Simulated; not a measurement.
# PbSe2 (CdCl2 type): how the settings move a single-point run

Aim: see which settings change the result for PbSe2 (CdCl2 type), by how much, and at what cost.

Computed with an electronic-structure code (reference: DFT PBE, scalar-relativistic, plane waves, PAW, unless a step's input says otherwise).

1 further run of the same task is left out (it didn't finish). Runs told in other sessions of the task aren't counted.

## (1) The starting structure

Symmetry: R-3m, No. 166, trigonal system. Conventional cell: a = 4.105 Å, b = 4.105 Å, c = 17.053 Å, α = 90.00°, β = 90.00°, γ = 120.00°. Pb (site symmetry -3m) has 6 Se at 2.94 Å in its first shell of neighbours. Around Se (site symmetry 3m) lie 3 Pb at 2.94 Å.

Coordinates:

```
CELL_PARAMETERS angstrom
2.05255 1.18504 5.68428
-2.05255 1.18504 5.68428
0.00000 -2.37008 5.68428
ATOMIC_POSITIONS crystal
Pb 0.00000 0.00000 0.00000
Se 0.23163 0.23163 0.23163
Se 0.76837 0.76837 0.76837
```

## (2) Reference

File input.yaml:

```yaml
crystal:
  lattice:
    - [2.052551714, 1.1850412846, 5.6842763185]
    - [-2.052551714, 1.1850412846, 5.6842763185]
    - [0.0, -2.3700825692, 5.6842763185]
  atoms:
    - { symbol: Pb, position: [0.0, 0.0, 0.0] }
    - { symbol: Se, position: [0.2316299916, 0.2316299916, 0.2316299916] }
    - { symbol: Se, position: [0.7683700084, 0.7683700084, 0.7683700084] }
basis:
  ecutwfc: 420
  ecutrho_ratio: 4
kpoints:
  mp_grid: { grid: [10, 10, 10] }
  band_path:
    path:
      - [[0.0, 0.0, 0.0], [0.5, 0.5, 0.5], [0.80435821, 0.19564179, 0.5]]
      - [[0.5, -0.19564179, 0.19564179], [0.5, 0.0, 0.0], [0.0, 0.0, 0.0], [0.3478209, -0.3478209, 0.0]]
      - [[0.6521791, 0.0, 0.3478209], [0.5, 0.0, 0.5], [0.0, 0.0, 0.0]]
    npoints: 14
hamiltonian:
  xc: pbe
scf:
  occupations: { method: gaussian, width: 0.05 }
  n_extra_bands: 13
output:
  forces: true
  stress: true
  eigenvalues: true
  populations: true
  dos: { projected: true, de: 0.02, nscf_kmesh: { grid: [15, 15, 15] } }
  bader: true
  write_density: true
  write_potential: true
  elf: true
  volumetric_format: npy
```

Launch:

```bash
$ dft run input.yaml --threads 2 --pin off --max-ram 2662MiB --backend cpu --events-out ev --progress --plain --runs-dir out
```

The main lines of its log:

```text
[...]
Basis set: ecut = 420 eV, 1609 PW (Γ), FFT grids on a1−a2, a2, −a2+a3, exchange–correlation on 60×90×60 points (8 copies of the dense FFT grid, shifted against one another)
[...]
k-points: 116 of 1000
[...]
SCF iter   1: F=—  HF=-22844.714170 eV  |F-HF|=—  |Δ(HF+E_count)|=         —  Δρ=1.63e-3  dr2=2.51e-3  ethr=1.77e-3  ⟨swp⟩=6.4  Hψ=19030  notcnv=0  defer=433
preconditioner: auto → LDOS  [metal: Δε(μ)=0.003 eV  Ē_g=18.053 eV  σ=0.050 eV  W_gap=0.03  n_scr=22 (ndim 8)  ℏωp=20.8 eV  f_vac=0.046  D(μ)=2.61/eV (n_scr^D=22)  β→1.0]
SCF iter   2: F=—  HF=-22844.713383 eV  |F-HF|=—  |Δ(HF+E_count)|=   7.87e-4  Δρ=7.07e-4  dr2=3.23e-4  ethr=5.45e-6  ⟨swp⟩=2.0  Hψ=6797  notcnv=0  defer=858
[...]
SCF iter   5: F=—  HF=-22844.713269 eV  |F-HF|=—  |Δ(HF+E_count)|=   2.77e-7  Δρ=1.15e-5  dr2=1.46e-7  ethr=3.00e-9  ⟨swp⟩=2.0  Hψ=5902  notcnv=0  defer=858
SCF iter   6: F=-22844.713269 eV  HF=-22844.713269 eV  |F-HF|=2.79e-9  |Δ(HF+E_count)|=   2.66e-8  Δρ=2.57e-6  dr2=6.62e-9  ethr=2.17e-10  ⟨swp⟩=15.1  Hψ=33709  notcnv=0
[...]
SCF converged after 6 iterations
Free energy (F): -22844.713269 eV
[...]
E sigma→0 (E₀):  -22844.711591 eV
[...]
Fermi energy:    8.047897 eV
[...]
  P = ⅓ Tr σ = 0.0052 GPa (0.052 kbar)
[...]
```

Wall time 36 s (2 threads of Arm Neoverse V2, shared host); peak memory 0.78 GiB.

## (3) Variant: ecutwfc 40.4 Ry, xc_grid 2

File input.yaml:

```yaml
crystal:
  lattice:
    - [2.052551713997, 1.185041284602, 5.6842763185]
    - [-2.052551713997, 1.185041284602, 5.6842763185]
    - [0.0, -2.370082569204, 5.6842763185]
  atoms:
    - { symbol: Pb, position: [0.0, 0.0, 0.0] }
    - { symbol: Se, position: [0.2316299916, 0.2316299916, 0.2316299916] }
    - { symbol: Se, position: [0.7683700084, 0.7683700084, 0.7683700084] }
basis:
  ecutwfc: "40.4 Ry"
  ecutrho_ratio: 4
  xc_grid: 2
kpoints:
  mp_grid: { grid: [10, 10, 10] }
hamiltonian:
  xc: pbe
scf:
  occupations: { method: gaussian, width: 0.05 }
output:
  forces: true
  stress: true
  write_density: true
  write_potential: true
  elf: true
  volumetric_format: npy
```

Launch:

```bash
$ dft run input.yaml --threads 2 --pin off --max-ram 2662MiB --backend cpu --events-out ev --progress --plain --runs-dir out
```

Log, cut to the lines that bear on the results:

```text
Warning: RAYON_NUM_THREADS=2 ignored (pool sized by the plan → 2); use --threads N
[...]
Pseudopotentials: kind: paw
Pseudopotential: Pb, paw, valence charge 14, recommended cutoff 420 eV (normal), Pb.paw
Pseudopotential: Se, paw, valence charge 16, recommended cutoff 420 eV (normal), Se.paw
Functional definition: PBE
[...]
Crystal: 3 atoms, lattice volume = 82.957 Å³
Basis set: ecut = 549.6700021689576 eV, 2463 PW (Γ), FFT grids on a1−a2, a2, −a2+a3, exchange–correlation on 64×96×64 points (8 copies of the dense FFT grid, shifted against one another)
Bands: 28, of which v1, the nominal top of the filled ones, is band 23 counted from 1 (22 counted from 0)
Symmetry: 12 space group operations
Space group: R-3m (ITA 166), of the structure as read, at distance tolerance 4.4e-5 Å
k-points: 116 of 1000
[...]
SCF iter   1: F=—  HF=-22844.715705 eV  |F-HF|=—  |Δ(HF+E_count)|=         —  Δρ=1.64e-3  dr2=2.45e-3  ethr=1.77e-3  ⟨swp⟩=6.8  Hψ=14181  notcnv=0
[...]
SCF iter   6: F=-22844.714659 eV  HF=-22844.714659 eV  |F-HF|=2.36e-9  |Δ(HF+E_count)|=   1.63e-9  Δρ=2.67e-6  dr2=6.82e-9  ethr=2.17e-10  ⟨swp⟩=11.2  Hψ=23438  notcnv=0
[...]
SCF converged after 6 iterations
Free energy (F): -22844.714659 eV
[...]
E sigma→0 (E₀):  -22844.712981 eV
Entropy (-TS):   -0.003356 eV (-1.119 meV/atom)
Fermi energy:    8.047772 eV
[...]
--- Forces (eV/Å), atoms counted from 1 ---
  atom   1  Pb     0.00000000     0.00000000    -0.00000000
  atom   2  Se     0.00000000    -0.00000000    -0.00098826
  atom   3  Se     0.00000000     0.00000000     0.00098826
[...]
--- Stress (GPa, compression-positive) ---
        0.024588       0.000000       0.000000
       -0.000000       0.024588       0.000000
        0.000000      -0.000000      -0.040693
  P = ⅓ Tr σ = 0.0028 GPa (0.028 kbar)
--- Band table (eV; the first three rows and the last of 116) ---
[...]
```

It took 14 s on 2 threads of Arm Neoverse V2, shared host; peak memory 0.57 GiB.

Changing the cutoff and numerical grids leaves the energy as it was (-0.5 meV/atom).

## (4) Changed: ecutwfc 300 eV, dispersion d3bjatm, n_extra_bands 4

File input.yaml:

```yaml
crystal:
  lattice:
    - [2.052551713997, 1.185041284602, 5.6842763185]
    - [-2.052551713997, 1.185041284602, 5.6842763185]
    - [0.0, -2.370082569204, 5.6842763185]
  atoms:
    - { symbol: Pb, position: [0.0, 0.0, 0.0] }
    - { symbol: Se, position: [0.2316299916, 0.2316299916, 0.2316299916] }
    - { symbol: Se, position: [0.7683700084, 0.7683700084, 0.7683700084] }
basis:
  ecutwfc: "300 eV"
  ecutrho_ratio: 4
kpoints:
  mp_grid: { grid: [10, 10, 10] }
hamiltonian:
  xc: pbe
  dispersion: d3bjatm
scf:
  occupations: { method: gaussian, width: 0.05 }
  n_extra_bands: 4
output:
  forces: true
  stress: true
  write_density: true
  write_potential: true
  elf: true
  volumetric_format: npy
```

Launch:

```bash
$ dft run input.yaml --threads 2 --pin off --max-ram 2662MiB --backend cpu --events-out ev --progress --plain --runs-dir out
```

Log, cut to the lines that bear on the results:

```text
Warning: basis.ecutwfc = 300 eV is below the records' recommended 420 eV, and the density's cutoff is lower with it unless basis.ecutrho_ratio is high enough to keep the records' density cutoff: compare with a run at a higher cutoff
Warning: basis.ecutrho_ratio = 4 (ecutrho = 1200 eV) is below the records' recommended 1680 eV
Warning: RAYON_NUM_THREADS=2 ignored (pool sized by the plan → 2); use --threads N
[...]
scf.n_extra_bands = 4 over 23 filled bands (N_el = 46.0): the run solves 27 bands
[...]
[... 4 set-up lines as earlier in the session ...]
[...]
Crystal: 3 atoms, lattice volume = 82.957 Å³
Basis set: ecut = 300 eV, 989 PW (Γ), FFT grids on a1−a2, a2, −a2+a3, exchange–correlation on 48×72×48 points (8 copies of the dense FFT grid, shifted against one another)
Bands: 27, of which v1, the nominal top of the filled ones, is band 23 counted from 1 (22 counted from 0)
[... 2 set-up lines as earlier in the session ...]
k-points: 116 of 1000
[...]
SCF iter   1: F=—  HF=-22845.638410 eV  |F-HF|=—  |Δ(HF+E_count)|=         —  Δρ=2.32e-3  dr2=3.62e-3  ethr=1.77e-3  ⟨swp⟩=6.3  Hψ=13057  notcnv=0
[...]
SCF iter   6: F=-22845.634851 eV  HF=-22845.634851 eV  |F-HF|=1.16e-9  |Δ(HF+E_count)|=   4.24e-8  Δρ=2.77e-6  dr2=7.61e-9  ethr=2.17e-10  ⟨swp⟩=8.8  Hψ=18931  notcnv=0
[...]
SCF converged after 6 iterations
Free energy (F): -22845.634851 eV
[...]
E sigma→0 (E₀):  -22845.633172 eV
Entropy (-TS):   -0.003357 eV (-1.119 meV/atom)
Fermi energy:    8.045509 eV
[...]
--- Forces (eV/Å), atoms counted from 1 ---
  atom   1  Pb     0.00000000     0.00000000    -0.00000000
  atom   2  Se    -0.00000000    -0.00000000    -0.00759221
  atom   3  Se    -0.00000000     0.00000000     0.00759221
[...]
--- Stress (GPa, compression-positive) ---
       -1.909105      -0.000000       0.000000
       -0.000000      -1.909105      -0.000000
        0.000000       0.000000      -1.940451
  P = ⅓ Tr σ = -1.9196 GPa (-19.196 kbar)
--- Band table (eV; the first three rows and the last of 116) ---
[... band rows left out ...]
[...]
```

Run time: 5.4 s. Hardware: 2 threads of Arm Neoverse V2, shared host; peak memory 0.41 GiB.


## (5) Changed: mp_grid.grid [12, 12, 12], occupations.method methfessel_paxton, occupations.width 0.3

File input.yaml:

```yaml
crystal:
  lattice:
    - [2.052551713997, 1.185041284602, 5.6842763185]
    - [-2.052551713997, 1.185041284602, 5.6842763185]
    - [0.0, -2.370082569204, 5.6842763185]
  atoms:
    - { symbol: Pb, position: [0.0, 0.0, 0.0] }
    - { symbol: Se, position: [0.2316299916, 0.2316299916, 0.2316299916] }
    - { symbol: Se, position: [0.7683700084, 0.7683700084, 0.7683700084] }
basis:
  ecutwfc: 420
  ecutrho_ratio: 4
kpoints:
  mp_grid: { grid: [12, 12, 12] }
hamiltonian:
  xc: pbe
scf:
  occupations: { method: methfessel_paxton, width: 0.3 }
output:
  forces: true
  stress: true
```

Launch:

```bash
$ dft run input.yaml --threads 2 --pin off --max-ram 2662MiB --backend cpu --events-out ev --progress --plain --runs-dir out
```

Log, cut to the lines that bear on the results:

```text
Warning: RAYON_NUM_THREADS=2 ignored (pool sized by the plan → 2); use --threads N
[...]
[... 4 set-up lines as earlier in the session ...]
[...]
Crystal: 3 atoms, lattice volume = 82.957 Å³
Basis set: ecut = 420 eV, 1609 PW (Γ), FFT grids on a1−a3, a2−a3, a3, exchange–correlation on 60×60×90 points (8 copies of the dense FFT grid, shifted against one another)
Bands: 27, of which v1, the nominal top of the filled ones, is band 23 counted from 1 (22 counted from 0)
[... 2 set-up lines as earlier in the session ...]
k-points: 189 of 1728
[...]
SCF iter   1: F=—  HF=-22844.714058 eV  |F-HF|=—  |Δ(HF+E_count)|=         —  Δρ=1.45e-3  dr2=2.03e-3  ethr=1.77e-3  ⟨swp⟩=5.7  Hψ=19114  notcnv=0
[...]
SCF iter   6: F=-22844.713472 eV  HF=-22844.713472 eV  |F-HF|=2.24e-9  |Δ(HF+E_count)|=   2.67e-7  S|Δr|=    0.00e0  Δρ=3.71e-6  dr2=1.01e-8  ethr=2.17e-10  ⟨swp⟩=4.9  Hψ=19743  notcnv=0
[...]
SCF converged after 6 iterations
Stability not checked: this state was not tested for a lower state beside it, because cold or Methfessel-Paxton smearing, or corrected tetrahedra, fill the levels in a way that the test cannot read (fill_not_monotonic; see scf.lower_state_search)
Free energy (F): -22844.713472 eV
[...]
E sigma→0 (E₀):  -22844.711801 eV
Entropy (-TS):   -0.006684 eV (-2.228 meV/atom)
Fermi energy:    8.037521 eV
[...]
--- Forces (eV/Å), atoms counted from 1 ---
  atom   1  Pb     0.00000000    -0.00000000    -0.00000000
  atom   2  Se    -0.00000000    -0.00000000    -0.01913280
  atom   3  Se     0.00000000     0.00000000     0.01913280
[...]
--- Stress (GPa, compression-positive) ---
        0.023472       0.000000       0.000000
       -0.000000       0.023472      -0.000000
        0.000000       0.000000       0.049439
  P = ⅓ Tr σ = 0.0321 GPa (0.321 kbar)
```

Wall time 8.9 s (2 threads of Arm Neoverse V2, shared host); peak memory 0.57 GiB.

Changing the k-point mesh and smearing leaves the energy as it was (-0.1 meV/atom).

## (6) Changed: basis.precision f64, occupations.method cold, occupations.width 0.025, eigensolver.kind davidson

File input.yaml:

```yaml
crystal:
  lattice:
    - [2.052551713997, 1.185041284602, 5.6842763185]
    - [-2.052551713997, 1.185041284602, 5.6842763185]
    - [0.0, -2.370082569204, 5.6842763185]
  atoms:
    - { symbol: Pb, position: [0.0, 0.0, 0.0] }
    - { symbol: Se, position: [0.2316299916, 0.2316299916, 0.2316299916] }
    - { symbol: Se, position: [0.7683700084, 0.7683700084, 0.7683700084] }
basis:
  ecutwfc: 420
  ecutrho_ratio: 4
  precision: f64
kpoints:
  mp_grid: { grid: [10, 10, 10] }
hamiltonian:
  xc: pbe
scf:
  occupations: { method: cold, width: 0.025 }
  eigensolver: { kind: davidson }
output:
  forces: true
  stress: true
```

Launch:

```bash
$ dft run input.yaml --threads 2 --pin off --max-ram 2662MiB --backend cpu --events-out ev --progress --plain --runs-dir out
```

Log, cut to the lines that bear on the results:

```text
Warning: RAYON_NUM_THREADS=2 ignored (pool sized by the plan → 2); use --threads N
[...]
[... 4 set-up lines as earlier in the session ...]
[...]
Crystal: 3 atoms, lattice volume = 82.957 Å³
Basis set: ecut = 420 eV, 1609 PW (Γ), FFT grids on a1−a3, a2−a3, a3, exchange–correlation on 60×60×90 points (8 copies of the dense FFT grid, shifted against one another)
Bands: 27, of which v1, the nominal top of the filled ones, is band 23 counted from 1 (22 counted from 0)
[... 2 set-up lines as earlier in the session ...]
k-points: 116 of 1000
[...]
SCF iter   1: F=—  HF=-22844.710860 eV  |F-HF|=—  |Δ(HF+E_count)|=         —  Δρ=1.73e-3  dr2=2.79e-3  ethr=1.77e-3  ⟨swp⟩=6.4  Hψ=11940  notcnv=0
[...]
SCF iter   6: F=-22844.711595 eV  HF=-22844.711595 eV  |F-HF|=8.73e-11  |Δ(HF+E_count)|=   3.42e-9  S|Δr|=    0.00e0  Δρ=3.15e-6  dr2=7.73e-9  ethr=1.85e-10  ⟨swp⟩=4.0  Hψ=9055  notcnv=0
[...]
SCF converged after 6 iterations
Stability not checked: this state was not tested for a lower state beside it, because cold or Methfessel-Paxton smearing, or corrected tetrahedra, fill the levels in a way that the test cannot read (fill_not_monotonic; see scf.lower_state_search)
Free energy (F): -22844.711595 eV
[...]
E sigma→0 (E₀):  -22844.711617 eV
Entropy (-TS):   0.000066 eV (0.022 meV/atom)
Fermi energy:    8.045494 eV
[...]
--- Forces (eV/Å), atoms counted from 1 ---
  atom   1  Pb    -0.00000000     0.00000000     0.00000000
  atom   2  Se     0.00000000    -0.00000000     0.00896384
  atom   3  Se     0.00000000     0.00000000    -0.00896384
[...]
--- Stress (GPa, compression-positive) ---
        0.021960      -0.000000       0.000000
       -0.000000       0.021960       0.000000
        0.000000      -0.000000      -0.070336
  P = ⅓ Tr σ = -0.0088 GPa (-0.088 kbar)
```

It took 7.1 s on 2 threads of Arm Neoverse V2, shared host; peak memory 0.45 GiB.

Changing the arithmetic precision, smearing and solver hardly moves the energy: 0.0 meV/atom.

## (7) Variant: dispersion d4

File input.yaml:

```yaml
crystal:
  lattice:
    - [2.052551713997, 1.185041284602, 5.6842763185]
    - [-2.052551713997, 1.185041284602, 5.6842763185]
    - [0.0, -2.370082569204, 5.6842763185]
  atoms:
    - { symbol: Pb, position: [0.0, 0.0, 0.0] }
    - { symbol: Se, position: [0.2316299916, 0.2316299916, 0.2316299916] }
    - { symbol: Se, position: [0.7683700084, 0.7683700084, 0.7683700084] }
basis:
  ecutwfc: 420
  ecutrho_ratio: 4
kpoints:
  mp_grid: { grid: [10, 10, 10] }
hamiltonian:
  xc: pbe
  dispersion: d4
scf:
  occupations: { method: gaussian, width: 0.05 }
output:
  forces: true
  stress: true
  write_density: true
  write_potential: true
  elf: true
  volumetric_format: npy
```

Launch:

```bash
$ dft run input.yaml --threads 2 --pin off --max-ram 2662MiB --backend cpu --events-out ev --progress --plain --runs-dir out
```

Log, cut to the lines that bear on the results:

```text
Warning: RAYON_NUM_THREADS=2 ignored (pool sized by the plan → 2); use --threads N
[...]
[... 4 set-up lines as earlier in the session ...]
[...]
Crystal: 3 atoms, lattice volume = 82.957 Å³
Basis set: ecut = 420 eV, 1609 PW (Γ), FFT grids on a1−a2, a2, −a2+a3, exchange–correlation on 60×90×60 points (8 copies of the dense FFT grid, shifted against one another)
Bands: 28, of which v1, the nominal top of the filled ones, is band 23 counted from 1 (22 counted from 0)
[... 2 set-up lines as earlier in the session ...]
k-points: 116 of 1000
[...]
SCF iter   1: F=—  HF=-22845.888226 eV  |F-HF|=—  |Δ(HF+E_count)|=         —  Δρ=1.62e-3  dr2=2.44e-3  ethr=1.77e-3  ⟨swp⟩=6.8  Hψ=14171  notcnv=0
[...]
SCF iter   6: F=-22845.887062 eV  HF=-22845.887062 eV  |F-HF|=2.16e-9  |Δ(HF+E_count)|=   2.92e-8  Δρ=2.47e-6  dr2=6.27e-9  ethr=2.17e-10  ⟨swp⟩=11.2  Hψ=23765  notcnv=0
[...]
SCF converged after 6 iterations
Free energy (F): -22845.887062 eV
[...]
E sigma→0 (E₀):  -22845.885384 eV
Entropy (-TS):   -0.003356 eV (-1.119 meV/atom)
Fermi energy:    8.047897 eV
[...]
--- Forces (eV/Å), atoms counted from 1 ---
  atom   1  Pb     0.00000000     0.00000000     0.00000000
  atom   2  Se    -0.00000000    -0.00000000     0.00013650
  atom   3  Se     0.00000000     0.00000000    -0.00013650
[...]
--- Stress (GPa, compression-positive) ---
       -2.221314       0.000000       0.000000
       -0.000000      -2.221314      -0.000000
        0.000000       0.000000      -2.240091
  P = ⅓ Tr σ = -2.2276 GPa (-22.276 kbar)
--- Band table (eV; the first three rows and the last of 116) ---
[...]
```

Wall time 8.5 s (2 threads of Arm Neoverse V2, shared host); peak memory 0.49 GiB.

The energy moves by -391.3 meV/atom, nearly all of it the dispersion term itself (-391.3 meV/atom); that offset belongs to the model and is no gain or loss of stability; the pressure goes from 0.0 to -2.2 GPa.

## (8) All runs together

```
                                                                                                run     ending                                             energy change  pressure (GPa)  gap (eV)  force (eV/Å)  cycles   time
                                                                                          reference  converged                                                         0             0.0      0.00          0.00       6   36 s
                                                                      1: ecutwfc 40.4 Ry, xc_grid 2  converged                                             -0.5 meV/atom             0.0      0.00          0.00       6   14 s
                                             2: ecutwfc 300 eV, dispersion d3bjatm, n_extra_bands 4  converged  -307.2 meV/atom (dispersion and other settings together)            -1.9      0.00          0.01       6  5.4 s
          3: mp_grid.grid [12, 12, 12], occupations.method methfessel_paxton, occupations.width 0.3  converged                                       -0.1 meV/atom (σ→0)             0.0      0.00          0.02       6  8.9 s
4: basis.precision f64, occupations.method cold, occupations.width 0.025, eigensolver.kind davidson  converged                                        0.0 meV/atom (σ→0)             0.0      0.00          0.01       6  7.1 s
                                                                                   5: dispersion d4  converged          -391.3 meV/atom (offset of the dispersion model)            -2.2      0.00          0.00       6  8.5 s
```

Times don't compare one to one where runs were asked for different outputs or read a saved state (see the inputs); cycles may leave out searches for a lower state.

Residual by cycle in the longest SCF loop of each run; runs are numbered as in the table. The quantity is the density residual dr2, in eV.

```
cycle  reference    run 1    run 2    run 3    run 4    run 5
    1    0.00251  0.00245  0.00362  0.00203  0.00279  0.00244
    2     3.2e-4   2.6e-4   5.6e-4   2.1e-4   2.6e-4   2.9e-4
    3     2.2e-5   2.8e-5   2.0e-5   3.5e-5   4.5e-5   2.5e-5
    4     1.4e-6   1.6e-6   1.4e-6   5.8e-6   3.2e-6   1.6e-6
    5     1.5e-7   1.6e-7   1.4e-7   2.9e-7   8.5e-8   1.5e-7
    6     6.6e-9   6.8e-9   7.6e-9   1.0e-8   7.7e-9   6.3e-9
```

**Reading.** Semilocal functionals close small gaps, and spin-orbit coupling, left out here, moves these band edges, so the missing gap need not be the real solid's. Run 2 ran under the cutoff that the potentials recommend, as the log warns, so basis error is mixed into its values.
